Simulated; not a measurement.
# MgCo: one candidate structure, part 3 of 3

Aim: relax MgCo from this start, zinc blende type (F-43m, No. 216), and see where it ends.

DFT PBE, scalar-relativistic, plane waves, PAW.

## 5. Changed: dispersion d4, dr2_threshold 1.0e-08

Input file input.yaml:

```yaml
crystal:
  lattice:
    - [0.0, 2.9555899138, 2.9555899138]
    - [2.9555899138, 0.0, 2.9555899138]
    - [2.9555899138, 2.9555899138, 0.0]
  atoms:
    - { symbol: Mg, position: [0.0, 0.0, 0.0] }
    - { symbol: Co, position: [0.25, 0.25, 0.25], spin: 1.84 }
basis:
  ecutwfc: 420
kpoints:
  mp_grid: { grid: [16, 16, 16] }
hamiltonian:
  xc: pbe
  dispersion: d4
scf:
  occupations: { method: gaussian, width: 0.1 }
  convergence: { dr2_threshold: 1.0e-08 }
output:
  forces: true
  eigenvalues: true
  stress: true
magnetization:
  spin_polarized: true
```

Command:

```console
$ dft run input.yaml --threads 1 --pin off --max-ram 2560MiB --backend cpu --events-out ev --progress --plain --runs-dir out
```

Log:

```text
Warning: output.stress: scf.convergence.dr2_threshold = 1e-8 eV is looser than the 2e-10 eV advised for a printed stress (1e-10 eV for each atom of the cell: 2). What an SCF threshold leaves in a stress goes as its square root, and in the free energy as the threshold itself, and one threshold admits the most on a small cell: of the crystals measured, under no hybrid functional and no lock of the moments, on runs that ended without the residual-converged pass, on stresses that held no estimate of that error, the worst erred by over 100 MPa in a component at 1e-7 eV an atom and by under 5 at 1e-10. Set scf.convergence.dr2_threshold to 2e-10 eV or tighter. The threshold is an SCF's pass mark: one that does not reach it within its budget of iterations ends unconverged, or closes short of it on a stop that the run arms, and scf.convergence.dr2_threshold's page says what that costs each kind of run
Warning: RAYON_NUM_THREADS=1 ignored (pool sized by the plan → 1); use --threads N
Engine: dft, aarch64-unknown-linux-gnu
Pseudopotentials: kind: paw
Pseudopotential: Mg, paw, valence charge 10, recommended cutoff 420 eV (normal), Mg.paw
Pseudopotential: Co, paw, valence charge 17, recommended cutoff 420 eV (normal), Co.paw
Functional definition: PBE
  parameter kappa = 0.804
  parameter beta = 0.06672455060314922
  exchange = pbe_x(kappa = kappa, mu = beta*pi^2/3)
  correlation = pbe_c(beta = beta)
Crystal: 2 atoms, lattice volume = 51.637 Å³
Basis set: ecut = 420 eV, 965 PW (Γ), exchange–correlation on 60×60×60 points (8 copies of the dense FFT grid, shifted against one another)
Bands: 19, of which v1, the nominal top of the filled ones, is band 14 counted from 1 (13 counted from 0)
Symmetry: 24 space group operations
Space group: F-43m (ITA 216), of the structure as read, at distance tolerance 3.7e-5 Å
Magnetic group: BNS 216.74 (UNI 1576), of the structure as read, at distance tolerance 3.7e-5 Å
k-points: 145 of 4096 (time reversal used)
Non-local potential: Mg, projectors of the file, l = 0: 3, l = 1: 2, l = 2: 1
Non-local potential: Co, projectors of the file, l = 0: 3, l = 1: 2, l = 2: 3, l = 3: 1
PAW form: soft (Blöchl's): semilocal exchange-correlation on the pseudo side does not see the compensation charge
PAW one-centre angular grid: Mg, 110 points (default); XC on 64 Gauss nodes
PAW one-centre angular grid: Co, 590 points (default); XC on 64 Gauss nodes
Initial density: superposition of atomic densities (chi_scale 0.1, normalization cell)
Starting moments: Σ|m| = 1.84 μB on 1 of 2 sites
Initial wavefunctions: pseudopotential atomic-orbital guess
Functional: x = pbe(κ = 0.804, μ = 0.2195149727645171), c = pbe(β = 0.06672455060314922)
SCF iter   1: F=—  HF=-7045.782019 eV  |F-HF|=—  |Δ(HF+E_count)|=         —  Δρ=3.62e-2 (↑3.62e-2 ↓2.35e-2)  dr2=1.64e0  dr2_m=4.53e-2  M=1.734 μB ∫|m|=1.941 μB  β_m=0.30  ethr=3.10e-3  ⟨swp⟩=5.2  Hψ=23942  notcnv=0
Mixer restart at iter 1: flushing history
preconditioner: auto → Kerker (q_TF=auto, 2.449 Å⁻¹)  [metal: Δε(μ)=0.000 eV  Ē_g=5.710 eV  σ=0.100 eV  W_gap=0.00  n_scr=14 (ndim 8)  ℏωp=17.1 eV  f_vac=0.002  D(μ)=9.50/eV (n_scr^D=168)]
spin=Collinear: Kerker preconditioning applied to the charge; magnetization (m = ρ↑ − ρ↓) channel mixes plain (no charge-response kernel on spin).
SCF iter   2: F=—  HF=-7046.577156 eV  |F-HF|=—  |Δ(HF+E_count)|=   7.95e-1  Δρ=1.74e-2 (↑1.35e-2 ↓1.74e-2)  dr2=5.37e-1  dr2_m=2.50e-2  M=1.669 μB ∫|m|=1.919 μB  β_m=0.43  ethr=3.10e-3  ⟨swp⟩=2.0  Hψ=10620  notcnv=0  defer=175
SCF iter   3: F=—  HF=-7047.098136 eV  |F-HF|=—  |Δ(HF+E_count)|=   5.21e-1  Δρ=2.37e-2 (↑6.36e-3 ↓2.37e-2)  dr2=4.53e-1  dr2_m=5.93e-2  M=1.504 μB ∫|m|=1.807 μB  β_m=0.67  ethr=1.99e-3  ⟨swp⟩=2.1  Hψ=8357  notcnv=0  defer=175
SCF iter   4: F=—  HF=-7047.269055 eV  |F-HF|=—  |Δ(HF+E_count)|=   1.71e-1  Δρ=7.07e-3 (↑4.88e-3 ↓7.07e-3)  dr2=5.83e-2  dr2_m=5.89e-3  M=1.486 μB ∫|m|=1.791 μB  β_m=0.82  ethr=1.68e-3  ⟨swp⟩=2.5  Hψ=8983  notcnv=0  defer=185
SCF iter   5: F=—  HF=-7047.255437 eV  |F-HF|=—  |Δ(HF+E_count)|=   1.36e-2  Δρ=1.34e-2 (↑3.87e-3 ↓1.34e-2)  dr2=8.97e-2  dr2_m=1.27e-2  M=1.573 μB ∫|m|=1.854 μB  β_m=0.91  ethr=2.16e-4  ⟨swp⟩=2.0  Hψ=9949  notcnv=0  defer=190
SCF iter   6: F=—  HF=-7047.276253 eV  |F-HF|=—  |Δ(HF+E_count)|=   2.08e-2  Δρ=1.10e-2 (↑2.14e-3 ↓1.10e-2)  dr2=5.10e-2  dr2_m=1.13e-2  M=1.628 μB ∫|m|=1.890 μB  β_m=0.91  ethr=2.16e-4  ⟨swp⟩=1.4  Hψ=6355  notcnv=0  defer=180
SCF iter   7: F=—  HF=-7047.274837 eV  |F-HF|=—  |Δ(HF+E_count)|=   1.42e-3  Δρ=7.63e-3 (↑9.24e-4 ↓7.63e-3)  dr2=2.02e-2  dr2_m=7.86e-3  M=1.652 μB ∫|m|=1.898 μB  β_m=0.96  ethr=1.89e-4  ⟨swp⟩=2.1  Hψ=6821  notcnv=0  defer=179
SCF iter   8: F=—  HF=-7047.276347 eV  |F-HF|=—  |Δ(HF+E_count)|=   1.51e-3  Δρ=2.16e-3 (↑2.00e-4 ↓2.16e-3)  dr2=1.53e-3  dr2_m=5.87e-4  M=1.657 μB ∫|m|=1.899 μB  β_m=0.98  ethr=7.49e-5  ⟨swp⟩=1.6  Hψ=7254  notcnv=0  defer=176
SCF iter   9: F=—  HF=-7047.276621 eV  |F-HF|=—  |Δ(HF+E_count)|=   2.74e-4  Δρ=4.30e-4 (↑1.88e-4 ↓4.30e-4)  dr2=1.33e-4  dr2_m=1.02e-5  M=1.649 μB ∫|m|=1.893 μB  β_m=0.99  ethr=5.65e-6  ⟨swp⟩=2.0  Hψ=7499  notcnv=0  defer=172
SCF iter  10: F=—  HF=-7047.276640 eV  |F-HF|=—  |Δ(HF+E_count)|=   1.83e-5  Δρ=7.88e-5 (↑7.88e-5 ↓5.62e-5)  dr2=5.54e-6  dr2_m=6.08e-7  M=1.646 μB ∫|m|=1.892 μB  β_m=0.99  ethr=4.92e-7  ⟨swp⟩=2.0  Hψ=6900  notcnv=0  defer=172
SCF iter  11: F=—  HF=-7047.276634 eV  |F-HF|=—  |Δ(HF+E_count)|=   5.42e-6  Δρ=5.81e-5 (↑1.45e-5 ↓5.81e-5)  dr2=1.86e-6  dr2_m=3.00e-7  M=1.646 μB ∫|m|=1.893 μB  β_m=0.88  ethr=2.05e-8  ⟨swp⟩=2.7  Hψ=9335  notcnv=0  defer=172
SCF iter  12: F=—  HF=-7047.276634 eV  |F-HF|=—  |Δ(HF+E_count)|=   7.72e-9  Δρ=7.79e-6 (↑7.79e-6 ↓4.68e-6)  dr2=7.34e-8  dr2_m=7.81e-9  M=1.646 μB ∫|m|=1.893 μB  β_m=0.94  ethr=6.88e-9  ⟨swp⟩=2.3  Hψ=7780  notcnv=0  defer=172
SCF iter  13: F=—  HF=-7047.276634 eV  |F-HF|=—  |Δ(HF+E_count)|=   3.45e-8  Δρ=5.73e-6 (↑1.86e-6 ↓5.73e-6)  dr2=2.21e-8  dr2_m=2.87e-9  M=1.646 μB ∫|m|=1.893 μB  β_m=0.97  ethr=2.72e-10  ⟨swp⟩=2.3  Hψ=6977  notcnv=0  defer=172
SCF iter  14: F=—  HF=-7047.276634 eV  |F-HF|=—  |Δ(HF+E_count)|=   4.08e-9  Δρ=1.13e-6 (↑3.95e-7 ↓1.13e-6)  dr2=1.07e-9  dr2_m=1.35e-10  M=1.646 μB ∫|m|=1.893 μB  β_m=0.99  ethr=8.17e-11  ⟨swp⟩=2.0  Hψ=7097  notcnv=0  defer=172
SCF iter  15: F=-7047.276634 eV  HF=-7047.276634 eV  |F-HF|=6.18e-11  |Δ(HF+E_count)|=  2.38e-10  Δρ=7.33e-7 (↑2.47e-7 ↓7.33e-7)  dr2=1.57e-10  dr2_m=1.04e-10  M=1.646 μB ∫|m|=1.893 μB  ethr=3.96e-12  ⟨swp⟩=5.3  Hψ=17858  notcnv=0
SCF 1 converged in 15 iterations: F = -7047.276634 eV  dr2 = 1.57e-10
SCF converged after 15 iterations
Magnetization: 1.6459 μB (14.3229 up, 12.6771 down)
Absolute magnetization: 1.8927 μB (∫|ρ↑−ρ↓|, with the PAW one-centre terms)
Spin contamination: 0.0837 ħ² per cell (⟨S²⟩ above its minimum at these occupations)
Per-site moments (μB) at R_I (Å): [(-0.03364033185163434, 1.055841578764442), (1.6985976050841425, 1.055841578764442)]
Free energy (F): -7047.276634 eV
Harris-Foulkes:  -7047.276634 eV  (|F-HF|=6.18e-11)
Internal energy: -7047.264539 eV  (E = F + TS)
E sigma→0 (E₀):  -7047.270587 eV
Entropy (-TS):   -0.012095 eV (-6.048 meV/atom)
Fermi energy:    4.890262 eV
--- Per-component energies (eV) ---
  E_band       = -826.895771
  E_kinetic    = 526.754945
  E_local      = -6115.927333  (includes V_loc(G=0)·N_el)
  E_nonlocal   = 561.737580
  E_hartree    = 2484.621832
  E_xc         = -183.156286
  E_vxc        = -235.952691  (∫ρ·V_xc dr)
  E_paw        = -1816.551238  (= ΣΔE_a)
  E_vpaw       = -532.751055  (= ΣTr[D̂ρ^β])
  E_aug_tail   = 0.000088  (compensation charges beyond the density's cutoff)
  E_ewald      = -2504.416530
  E_disp       = -0.327595  (pairwise vdW)
  E_smearing   = -0.012095  (= −TS)
  E_closure    = 0.000000  (closes the sum)
  Σ components = -7047.276634   (vs F -7047.276634, Δ=0.00e0)
--- Forces (eV/Å), atoms counted from 1 ---
  atom   1  Mg    -0.00000000    -0.00000000     0.00000000
  atom   2  Co    -0.00000000     0.00000000     0.00000000
  max |Σ_I F_I| component: 6.66e-17 eV/Å
--- Stress (GPa, compression-positive) ---
       -1.093689       0.000000       0.000000
       -0.000000      -1.093689      -0.000000
        0.000000      -0.000000      -1.093689
  P = ⅓ Tr σ = -1.0937 GPa (-10.937 kbar)
--- Band table (eV; the first three rows and the last of 290) ---
  k-point 0 ↑: bands = ["-90.5444", "-70.5317", "-53.8679", "-53.8679", "-53.8679", "-37.2878", "-37.2878", "-37.2878", "-0.5820", "2.5802", "2.5802", "3.0606", "3.0606", "3.0606", "10.9455", "10.9455", "10.9455", "12.8799", "12.8799"]
  k-point 1 ↑: bands = ["-90.5445", "-70.5317", "-53.8679", "-53.8679", "-53.8679", "-37.2879", "-37.2878", "-37.2878", "-0.5321", "2.5789", "2.5789", "3.0561", "3.0661", "3.0661", "10.3837", "10.8523", "10.8523", "13.0081", "13.0081"]
  k-point 2 ↑: bands = ["-90.5445", "-70.5317", "-53.8680", "-53.8679", "-53.8679", "-37.2880", "-37.2878", "-37.2878", "-0.3832", "2.5747", "2.5747", "3.0436", "3.0825", "3.0825", "9.2991", "10.6361", "10.6361", "13.0628", "13.2864"]
  k-point 144 ↓: bands = ["-88.6004", "-70.5472", "-51.9615", "-51.9614", "-51.9613", "-37.3066", "-37.3063", "-37.3060", "3.1888", "3.9716", "4.0418", "4.1087", "4.4199", "5.2950", "5.6399", "5.7623", "6.8729", "13.0965", "13.8834"]
```

Wall time 38 s (1 thread of Arm Neoverse V1, shared host); peak memory 0.54 GiB.

```tsv
run	ending	energy change	pressure (GPa)	gap (eV)	abs. moment (μB)	force (eV/Å)	cycles	time
step 4	converged	0	0.0	0.00	1.89	0.00	-	2.3 min
variant	converged	-163.8 meV/atom (offset of the dispersion model)	-1.1	0.00	1.89	0.00	15	38 s
```

Changing the dispersion term and convergence setting moves the energy by -163.8 meV/atom, and the pressure goes from 0.0 to -1.1 GPa. The dispersion term adds attraction between atoms and pulls the pressure down.

## 6. Results

What follows sums up all 3 parts. Changes of volume or cell count from the first structure of part 1.

Formation energies count from the elements, computed with the same settings in runs not shown here.

| quantity | value |
| --- | --- |
| cell (conventional) | a = 5.911 Å, b = 5.911 Å, c = 5.911 Å, α = 90.00°, β = 90.00°, γ = 90.00° |
| space group | F-43m (No. 216) |
| volume | 25.82 Å³/atom |
| gap on the mesh | none (metal) |
| formation energy from the elements | +1.505 eV/atom |
| largest moment | 1.70 μB |

What this shows: The space group stayed F-43m, and from the first guess the volume went from 16.02 to 25.82 Å³/atom. The formation energy of +1.51 eV/atom is positive, so the elements lie lower than this structure; another structure of the compound can lie lower.
